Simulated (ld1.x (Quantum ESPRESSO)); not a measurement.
# A PAW potential for thulium, from input to tests

Task: generate the file, and judge it by its errors in other configurations, its logarithmic derivatives, its ghosts and its cutoff.

Program: ld1.x (Quantum ESPRESSO) 7.5. Reference atom: PBEsol, scalar-relativistic, spherical and spin-unpolarised. All values are calculated.

## Step 1: The design

Typed settings, in words:

- element: thulium (Tm, Z = 69)
- type: PAW
- frozen core: [Kr] 4d10
- valence charge: 23
- reference configuration: 4f13 5s2 5p6 5d0 6s2 6p0
- partial waves: 5s (bound): rcut 1.60, rcutus 1.85 bohr; 6s (bound): rcut 1.60, rcutus 1.85 bohr; 5p (bound): rcut 1.95, rcutus 2.30 bohr; 6p (bound, empty): rcut 1.95, rcutus 2.30 bohr; 5d (bound, empty): rcut 2.95, rcutus 3.40 bohr; 5d channel at 1.6 Ry: rcut 2.95, rcutus 3.40 bohr; 4f (bound): rcut 0.95, rcutus 1.10 bohr; 4f channel at 0.25 Ry: rcut 0.95, rcutus 1.10 bohr
- local potential: all-electron potential smoothed inside 2.35 bohr (lloc = -1)
- core correction: Bessel-smoothed model core, default radius (core density twice the valence density)
- augmentation charge: BESSEL, radius 0.85 bohr

The outer shells as boxes (Hund's rule for the drawing; the calculation is spin-unpolarised):

```
[Kr] core
4d [↑↓][↑↓][↑↓][↑↓][↑↓]
4f [↑↓][↑↓][↑↓][↑↓][↑↓][↑↓][↑ ]
5s [↑↓]
5p [↑↓][↑↓][↑↓]
5d [  ][  ][  ][  ][  ]
6s [↑↓]
6p [  ][  ][  ]
```

An earlier all-electron run gives the scale for the radii.

All-electron outer shells of the reference configuration (PBEsol, scalar-relativistic, ld1.x):

| shell | level (eV) | outermost node (bohr) | outermost maximum (bohr) |
| --- | --- | --- | --- |
| 4p | -325.97 | 0.26 | 0.49 |
| 4d | -171.48 | 0.24 | 0.50 |
| 5s | -53.42 | 0.59 | 1.10 |
| 5p | -26.94 | 0.64 | 1.26 |
| 6s | -3.89 | 1.49 | 3.33 |
| 4f | -3.14 | – | 0.50 |
| 6p | -1.10 | 1.84 | 4.67 |
| 5d | -0.80 | 0.72 | 2.10 |

## Step 2: The generation run

Tm.in

```
 &input
   title='Tm', zed=69., rel=1, dft='PBESOL', iswitch=3,
   config='[Xe] 4f13 5d0 6s2 6p0',
   nld=4, rlderiv=3.70, eminld=-6.0, emaxld=5.0, deld=0.02
 /
 &inputp
   pseudotype=3, lpaw=.true., tm=.true., lloc=-1, rcloc=2.35,
   nlcc=.true., new_core_ps=.true.,
   which_augfun='BESSEL', rmatch_augfun=0.85,
   file_pseudopw='Tm.UPF', file_wfcaegen='ae.wfc', file_wfcncgen='nc.wfc', file_beta='beta', file_chi='chi', file_wfcusgen='us.wfc'
 /
8
5S  1  0   2.00   0.00  1.60  1.85  0.0
6S  2  0   2.00   0.00  1.60  1.85  0.0
5P  2  1   6.00   0.00  1.95  2.30  0.0
6P  3  1   0.00   0.00  1.95  2.30  0.0
5D  3  2   0.00   0.00  2.95  3.40  0.0
5D  3  2   0.00   1.60  2.95  3.40  0.0
4F  4  3  13.00   0.00  0.95  1.10  0.0
4F  4  3   0.00   0.25  0.95  1.10  0.0
 &test
   configts(1)='4f13 5s2 5p6 5d0 6s2 6p0'
 /
```

Run with:

```console
$ ld1.x < Tm.in > Tm.out
```

Output in Tm.out (without the banner and most projector matrices):

```text
     Program LD1 v.7.5
     --------------------------- All-electron run ----------------------------

     Tm
     scalar relativistic calculation

     atomic number is 69.00
     dft =PBESOL   lsd =0 sic =0 latt =0  beta=0.20 tr2=1.0E-14
     Exchange-correlation= PBESOL
                           (   1   4  10   8   0   0   0)
     mesh =1269 r(mesh) = 101.07810 a.u. xmin = -7.00 dx = 0.01250
     1 Ry =  13.60569312 eV, c = 137.03599908

     n l     nl                  e(Ry)          e(Ha)          e(eV)
     1 0     1S 1( 2.00)     -4356.1639     -2178.0819    -59268.6290
     2 0     2S 1( 2.00)      -734.9716      -367.4858     -9999.7985
     2 1     2P 1( 6.00)      -648.9680      -324.4840     -8829.6601
     3 0     3S 1( 2.00)      -165.1639       -82.5819     -2247.1691
     3 1     3P 1( 6.00)      -139.1267       -69.5634     -1892.9157
     4 0     4S 1( 2.00)       -32.5141       -16.2571      -442.3770
     4 1     4P 1( 6.00)       -23.9586       -11.9793      -325.9733
     3 2     3D 1(10.00)      -106.9820       -53.4910     -1455.5644
     5 0     5S 1( 2.00)        -3.9264        -1.9632       -53.4213
     5 1     5P 1( 6.00)        -1.9798        -0.9899       -26.9362
     4 2     4D 1(10.00)       -12.6034        -6.3017      -171.4787
     4 3     4F 1(13.00)        -0.2306        -0.1153        -3.1375
     5 2     5D 1( 0.00)        -0.0590        -0.0295        -0.8029
     6 0     6S 1( 2.00)        -0.2860        -0.1430        -3.8919
     6 1     6P 1( 0.00)        -0.0808        -0.0404        -1.0987

     final scf error:  2.8E-15 reached in  34 iterations

     Etot =  -27126.386792 Ry,  -13563.193396 Ha, -369073.294224 eV

     Ekin =   29486.387552 Ry,   14743.193776 Ha,  401182.740335 eV
     Encl =  -66686.233853 Ry,  -33343.116926 Ha, -907312.433327 eV
     Eh   =   10635.161712 Ry,    5317.580856 Ha,  144698.746561 eV
     Exc  =    -561.702202 Ry,    -280.851101 Ha,   -7642.347793 eV

     normalization and overlap integrals

     s(1S/1S) =  1.000000  <r> =   0.0200  <r2> =    0.0005  r(max) =   0.0126
     s(2S/2S) =  1.000000  <r> =   0.0849  <r2> =    0.0085  r(max) =   0.0718
     s(2P/2P) =  1.000000  <r> =   0.0754  <r2> =    0.0069  r(max) =   0.0588
     s(3S/3S) =  1.000000  <r> =   0.2210  <r2> =    0.0558  r(max) =   0.2026
     s(3P/3P) =  1.000000  <r> =   0.2204  <r2> =    0.0563  r(max) =   0.2001
     s(4S/4S) =  1.000000  <r> =   0.4979  <r2> =    0.2800  r(max) =   0.4623
     s(4P/4P) =  1.000000  <r> =   0.5286  <r2> =    0.3180  r(max) =   0.4860
     s(3D/3D) =  1.000000  <r> =   0.1999  <r2> =    0.0469  r(max) =   0.1638
     s(5S/5S) =  1.000000  <r> =   1.2301  <r2> =    1.7066  r(max) =   1.0952
     s(5P/5P) =  1.000000  <r> =   1.4734  <r2> =    2.4817  r(max) =   1.2566
     s(4D/4D) =  1.000000  <r> =   0.5718  <r2> =    0.3798  r(max) =   0.4983
     s(4F/4F) =  1.000001  <r> =   0.8111  <r2> =    0.9287  r(max) =   0.4983
     s(5D/5D) =  1.000000  <r> =   3.7196  <r2> =   18.3534  r(max) =   2.0978
     s(6S/6S) =  1.000000  <r> =   3.9540  <r2> =   17.8552  r(max) =   3.3314
     s(6P/6P) =  1.000000  <r> =   5.8078  <r2> =   39.2421  r(max) =   4.6688

     ------------------------ End of All-electron run ------------------------

     --------------------- Generating PAW atomic setup --------------------

      Generating local potential from pseudized AE potential:
      Matching radius rcloc =   2.3500

      Local pseudo, rcloc= 2.377 Estimated cut-off energy=     4.43 Ry

      Computing core charge for nlcc:

       r > 0.64 : true rho core
      Core charge pseudized with two Bessel functions
      Integrated core pseudo-charge :  26.98
      Wfc-us  5S rcutus= 1.851  Estimated cut-off energy=    15.75 Ry
      Wfc-us  6S rcutus= 1.851  Estimated cut-off energy=    31.05 Ry
      Wfc-us  5P rcutus= 2.318  Estimated cut-off energy=    15.80 Ry
      Wfc-us  6P rcutus= 2.318  Estimated cut-off energy=    29.08 Ry
      Wfc-us  5D rcutus= 3.373  Estimated cut-off energy=     9.93 Ry
      Wfc-us  5D rcutus= 3.373  Estimated cut-off energy=     9.27 Ry
      Wfc-us  4F rcutus= 1.095  Estimated cut-off energy=   131.81 Ry
      Wfc-us  4F rcutus= 1.095  Estimated cut-off energy=   136.24 Ry

     Required augmentation: BESSEL   radius:    0.850000
     Suggested rho cutoff for augmentation: 212.52 Ry

     Estimated PAW energy = -938.094355 Ryd

     The PAW screened D coefficients
     2.07122     0.87760     0.00000     0.00000     0.00000     0.00000
     0.00000     0.00000
     0.87760     0.25890     0.00000     0.00000     0.00000     0.00000
     0.00000     0.00000
     0.00000     0.00000    -0.86033     0.02712     0.00000     0.00000
     0.00000     0.00000
     0.00000     0.00000     0.02712    -0.06379     0.00000     0.00000
     0.00000     0.00000
     0.00000     0.00000     0.00000     0.00000    -0.08515     0.02277
     0.00000     0.00000
     0.00000     0.00000     0.00000     0.00000     0.02277     0.25636
     0.00000     0.00000
     0.00000     0.00000     0.00000     0.00000     0.00000     0.00000
    -7.69574    -4.13101
     0.00000     0.00000     0.00000     0.00000     0.00000     0.00000
    -4.13101    -2.23041

     The PAW descreened D coefficients (US)
    -6.27671    -2.20885     0.00000     0.00000     0.00000     0.00000
     0.00000     0.00000
    -2.20885    -0.87339     0.00000     0.00000     0.00000     0.00000
     0.00000     0.00000
     0.00000     0.00000     1.96133    -1.75479     0.00000     0.00000
     0.00000     0.00000
     0.00000     0.00000    -1.75479    -1.22106     0.00000     0.00000
     0.00000     0.00000
     0.00000     0.00000     0.00000     0.00000     3.99191     4.73965
     0.00000     0.00000
     0.00000     0.00000     0.00000     0.00000     4.73965     3.78486
     0.00000     0.00000
     0.00000     0.00000     0.00000     0.00000     0.00000     0.00000
    -3.53476    -1.73492
     0.00000     0.00000     0.00000     0.00000     0.00000     0.00000
    -1.73492    -0.84967

     ------------------- End of pseudopotential generation -------------------

     [... the all-electron block is printed once more ...]


     Computing logarithmic derivative in   3.70493
     Computing logarithmic derivative in   3.70493
     Computing the partial wave expansion
     R is outside the sphere for l=    0 j= 0.00
     R is outside the sphere for l=    0 j= 0.00
     R is outside the sphere for l=    1 j= 0.00
     R is outside the sphere for l=    1 j= 0.00
     R is outside the sphere for l=    2 j= 0.00
     R is outside the sphere for l=    2 j= 0.00
     R is outside the sphere for l=    3 j= 0.00
     R is outside the sphere for l=    3 j= 0.00

     ---------------------- Testing the pseudopotential ----------------------

     Tm
     scalar relativistic calculation

     atomic number is 69.00   valence charge is 23.00
     dft = SLA  PW   PSX  PSC   lsd =0 sic =0 latt =0  beta=0.20 tr2=1.0E-14
     mesh =1269 r(mesh) = 101.07810 xmin = -7.00 dx = 0.01250

     n l     nl             e AE (Ry)        e PS (Ry)    De AE-PS (Ry)
     4 3     4F   1(13.00)       -0.23060       -0.23078        0.00018
     1 0     5S   1( 2.00)       -3.92639       -3.92660        0.00020
     2 1     5P   1( 6.00)       -1.97978       -1.97990        0.00012
     3 2     5D   1( 0.00)       -0.05901       -0.05905        0.00004
     2 0     6S   1( 2.00)       -0.28605       -0.28612        0.00007
     3 1     6P   1( 0.00)       -0.08075       -0.08081        0.00006

     eps = 2.6E-15  iter = 17

     Etot =  -27126.386792 Ry,  -13563.193396 Ha, -369073.294224 eV
     Etotps =  -938.094344 Ry,    -469.047172 Ha,  -12763.423760 eV

     Ekin =     802.165345 Ry,     401.082672 Ha,   10914.015516 eV
     Encl =   -1602.965102 Ry,    -801.482551 Ha,  -21809.451260 eV
     Ehrt =     424.407303 Ry,     212.203652 Ha,    5774.355526 eV
     Ecxc =    -561.701890 Ry,    -280.850945 Ha,   -7642.343543 eV
     (Ecc =    -112.063617 Ry,     -56.031809 Ha,   -1524.703185 eV)

     ---------------------- End of pseudopotential test ----------------------
```

Wall time 2.4 s (1 thread of Neoverse-V1, shared host). This counts the later configuration tests of the new file too.

Partial waves on a coarse radial grid (AE all-electron, PS pseudo):

```csv
r (bohr),4f AE,4f PS,6s AE,6s PS
0.170,0.3771,0.0111,-0.1026,-0.1742
0.340,0.9835,0.1375,0.1299,-0.3172
0.510,1.1323,0.4493,0.0767,-0.4059
0.680,1.0322,0.7601,-0.1148,-0.4304
0.850,0.8720,0.8357,-0.2307,-0.3950
1.020,0.7190,0.7192,-0.2430,-0.3142
1.190,0.5897,0.5897,-0.1829,-0.2067
1.360,0.4845,0.4845,-0.0850,-0.0895
1.530,0.4001,0.4001,0.0259,0.0263
1.700,0.3325,0.3325,0.1347,0.1349
1.870,0.2781,0.2781,0.2332,0.2332
2.040,0.2341,0.2341,0.3179,0.3179
2.210,0.1984,0.1984,0.3879,0.3879
2.380,0.1692,0.1692,0.4438,0.4438
2.550,0.1452,0.1452,0.4868,0.4868
2.720,0.1254,0.1254,0.5185,0.5185
2.890,0.1089,0.1089,0.5404,0.5404
3.060,0.0951,0.0951,0.5540,0.5540
3.230,0.0835,0.0835,0.5604,0.5604
3.400,0.0735,0.0735,0.5607,0.5607
3.570,0.0650,0.0650,0.5557,0.5557
3.740,0.0577,0.0577,0.5465,0.5465
3.910,0.0513,0.0513,0.5337,0.5337
4.080,0.0457,0.0457,0.5181,0.5181
4.250,0.0409,0.0409,0.5002,0.5002
4.420,0.0366,0.0366,0.4806,0.4806
```

## Step 3: Configuration tests

Tm.test.in

```
 &input
   title='Tm', zed=69., rel=1, dft='PBESOL', iswitch=2,
   config='[Xe] 4f13 5d0 6s2 6p0'
 /
 &test
   file_pseudo='Tm.UPF', nconf=8,
   configts(1)='4f13 5s2 5p6 5d0 6s2 6p0',
   configts(2)='4f13 5s2 5p6 5d0 6s1 6p0',
   configts(3)='4f13 5s2 5p6 5d0 6s0 6p0',
   configts(4)='4f12 5s2 5p6 5d0 6s0 6p0',
   configts(5)='4f13 5s2 5p6 5d0 6s0 6p1',
   configts(6)='4f12 5s2 5p6 5d1 6s2 6p0',
   configts(7)='4f13 5s2 5p6 5d0.5 6s1.5 6p0',
   configts(8)='4f13 5s2 5p6 5d1 6s1 6p0'
 /
```

Run with:

```console
$ ld1.x < Tm.test.in > Tm.test.out
```

Tm.test.out, the pseudopotential blocks:

```text
     ---------------------- Testing the pseudopotential ----------------------

     Tm
     scalar relativistic calculation

     atomic number is 69.00   valence charge is 23.00
     dft =SLA  PW   PSX  PSC   lsd =0 sic =0 latt =0  beta=0.20 tr2=1.0E-14
     mesh =1269 r(mesh) = 101.07810 xmin = -7.00 dx = 0.01250

     n l     nl             e AE (Ry)        e PS (Ry)    De AE-PS (Ry)
     4 3     4F   1(13.00)       -0.23060       -0.23078        0.00018
     1 0     5S   1( 2.00)       -3.92639       -3.92660        0.00020
     2 1     5P   1( 6.00)       -1.97978       -1.97990        0.00012
     3 2     5D   1( 0.00)       -0.05901       -0.05905        0.00004
     2 0     6S   1( 2.00)       -0.28605       -0.28612        0.00007
     3 1     6P   1( 0.00)       -0.08075       -0.08081        0.00006

     eps = 2.9E-15  iter = 17

     Etot =  -27126.386792 Ry,  -13563.193396 Ha, -369073.294222 eV
     Etotps =  -938.094344 Ry,    -469.047172 Ha,  -12763.423765 eV

     Ekin =     802.165345 Ry,     401.082672 Ha,   10914.015511 eV
     Encl =   -1602.965102 Ry,    -801.482551 Ha,  -21809.451260 eV
     Ehrt =     424.407303 Ry,     212.203652 Ha,    5774.355528 eV
     Ecxc =    -561.701890 Ry,    -280.850945 Ha,   -7642.343543 eV
     (Ecc =    -112.063617 Ry,     -56.031809 Ha,   -1524.703185 eV)

     ---------------------- End of pseudopotential test ----------------------

     ---------------------- Testing the pseudopotential ----------------------

     Tm
     [...]
     n l     nl             e AE (Ry)        e PS (Ry)    De AE-PS (Ry)
     4 3     4F   1(13.00)       -0.72063       -0.72004       -0.00059
     1 0     5S   1( 2.00)       -4.42226       -4.42229        0.00003
     2 1     5P   1( 6.00)       -2.47462       -2.47455       -0.00008
     3 2     5D   1( 0.00)       -0.48335       -0.48366        0.00030
     2 0     6S   1( 1.00)       -0.67266       -0.67268        0.00002
     3 1     6P   1( 0.00)       -0.40139       -0.40148        0.00010

     eps = 7.1E-15  iter = 14

     Etot =  -27125.911259 Ry,  -13562.955630 Ha, -369066.824272 eV
     Etotps =  -937.618597 Ry,    -468.809299 Ha,  -12756.950899 eV
     dEtot_ae =       0.475533 Ry
     dEtot_ps =       0.475747 Ry,   Delta E=      -0.000214 Ry

     [...]
     ---------------------- End of pseudopotential test ----------------------

     ---------------------- Testing the pseudopotential ----------------------

     Tm
     [...]
     n l     nl             e AE (Ry)        e PS (Ry)    De AE-PS (Ry)
     4 3     4F   1(13.00)       -1.29225       -1.29079       -0.00146
     1 0     5S   1( 2.00)       -5.00173       -5.00162       -0.00011
     2 1     5P   1( 6.00)       -3.04993       -3.04979       -0.00014
     3 2     5D   1( 0.00)       -0.98175       -0.98310        0.00135
     2 0     6S   1( 0.00)       -1.09336       -1.09337        0.00001
     3 1     6P   1( 0.00)       -0.75031       -0.75081        0.00050

     eps = 8.8E-15  iter = 17

     Etot =  -27125.030639 Ry,  -13562.515320 Ha, -369054.842832 eV
     Etotps =  -936.737607 Ry,    -468.368803 Ha,  -12744.964417 eV
     dEtot_ae =       1.356152 Ry
     dEtot_ps =       1.356737 Ry,   Delta E=      -0.000585 Ry

     [...]
     ---------------------- End of pseudopotential test ----------------------
```

5 tests gave no usable energy difference (4f12 5s2 5p6 5d0 6s0 6p0; 4f13 5s2 5p6 5d0 6s0 6p1; 4f12 5s2 5p6 5d1 6s2 6p0; 4f13 5s2 5p6 5d0.5 6s1.5 6p0; others); the test run stopped with "negative rho".

Excitation and ionisation energies from 4f13 5s2 5p6 5d0 6s2 6p0, with the error of the potential.

| valence configuration | charge | ΔE all-electron (eV) | error AE − PS (meV) |
| --- | --- | --- | --- |
| 4f13 5s2 5p6 5d0 6s1 6p0 | +1 | 6.470 | -2.9 |
| 4f13 5s2 5p6 5d0 6s0 6p0 | +2 | 18.451 | -8.0 |

## Step 4: Scattering by logarithmic derivatives

Taken from the files of the generation run. The phase is arctan(r·u′/u) with u = r·R, unwrapped, with energies in Ry. A pole is an energy at which the radial function vanishes at the test radius. The pseudo phase is shifted by a multiple of π to meet the all-electron one at the reference energy. Levels narrower than the energy grid can be missing from the poles. Left out: s, where the overlap operator is not positive , so their phases aren't trusted. The last column is the largest difference on the grid between −1 and +1 Ry.

| channel | radius (bohr) | reference (Ry) | poles AE | poles PS | window around the reference with phases within 0.05 rad (Ry) | largest difference near zero (rad) |
| --- | --- | --- | --- | --- | --- | --- |
| p | 3.71 | -0.08 | -1.96, 1.54 | -1.96, 1.46, 3.81 | below 2.1 | 0.006 |
| d | 3.71 | -0.06 | 0.29, 3.22 | 0.29, 3.11 | below 3.9 | 0.002 |
| f | 3.71 | -0.23 | -0.23, 2.27 | -0.23, 2.27 | below 3.6 | 0.000 |

Phases (rad) along the scan:

| E (Ry) | p AE | p PS | d AE | d PS |
| --- | --- | --- | --- | --- |
| -6.00 | 1.457 | 1.457 | 1.460 | 1.460 |
| -5.48 | 1.451 | 1.451 | 1.455 | 1.455 |
| -4.96 | 1.445 | 1.445 | 1.449 | 1.449 |
| -4.44 | 1.437 | 1.437 | 1.442 | 1.442 |
| -3.92 | 1.427 | 1.427 | 1.434 | 1.433 |
| -3.40 | 1.415 | 1.415 | 1.423 | 1.423 |
| -2.88 | 1.397 | 1.397 | 1.411 | 1.410 |
| -2.36 | 1.368 | 1.368 | 1.393 | 1.393 |
| -1.84 | -1.744 | -1.744 | 1.369 | 1.368 |
| -1.32 | -1.819 | -1.819 | 1.329 | 1.328 |
| -0.80 | -1.909 | -1.909 | 1.248 | 1.247 |
| -0.28 | -2.155 | -2.155 | 0.858 | 0.856 |
| 0.24 | -3.535 | -3.538 | -1.528 | -1.529 |
| 0.76 | -4.473 | -4.479 | -1.830 | -1.832 |
| 1.28 | -4.662 | -4.673 | -2.408 | -2.412 |
| 1.80 | -4.755 | -4.781 | -4.200 | -4.201 |
| 2.32 | -4.836 | -4.946 | -4.552 | -4.556 |
| 2.84 | -4.961 | -7.043 | -4.663 | -4.672 |
| 3.36 | -5.404 | -7.759 | -4.729 | -4.747 |
| 3.88 | -7.238 | -7.865 | -4.787 | -4.830 |
| 4.40 | -7.640 | -7.935 | -4.863 | -5.016 |
| 4.92 | -7.749 | -8.021 | -5.033 | -6.654 |

## Step 5: Cutoff and ghost test in a Bessel basis

This step uses the generator's waves and projectors in a separate script. Basis: spherical Bessel functions vanishing at 20 bohr, q² up to the cutoff; potential fixed at the reference.

No cutoffs are read. The overlap operator is not positive in s (lowest eigenvalue -1.182), so the test is not defined there. The ghost test is not conclusive.

## Step 6: Outcome

| quantity | value |
| --- | --- |
| cutoffs | not determined |
| bound ghosts | not determined |
| largest test error (AE − PS) | -8.0 meV, for 4f13 5s2 5p6 5d0 6s0 6p0 (5 tests unsolved) |
| largest phase difference near zero energy, channels read | 0.006 rad |
| lowest eigenvalue of the overlap (Bessel basis) | -1.182 (s) |

The overlap operator is not positive definite in s, so a plane-wave run would break down once the basis is large enough. By total energies transferability is good where solved: the largest error is 8.0 meV on 18.5 eV, for 4f13 5s2 5p6 5d0 6s0 6p0. The test run broke off, so later configurations gave nothing; the verdict rests on few tests. No cutoffs are read. Ghosts could not be judged. Near zero energy the phases of the channels with partial waves that could be evaluated agree within 0.006 rad. These are tests on the free atom; a crystal test is still owed.
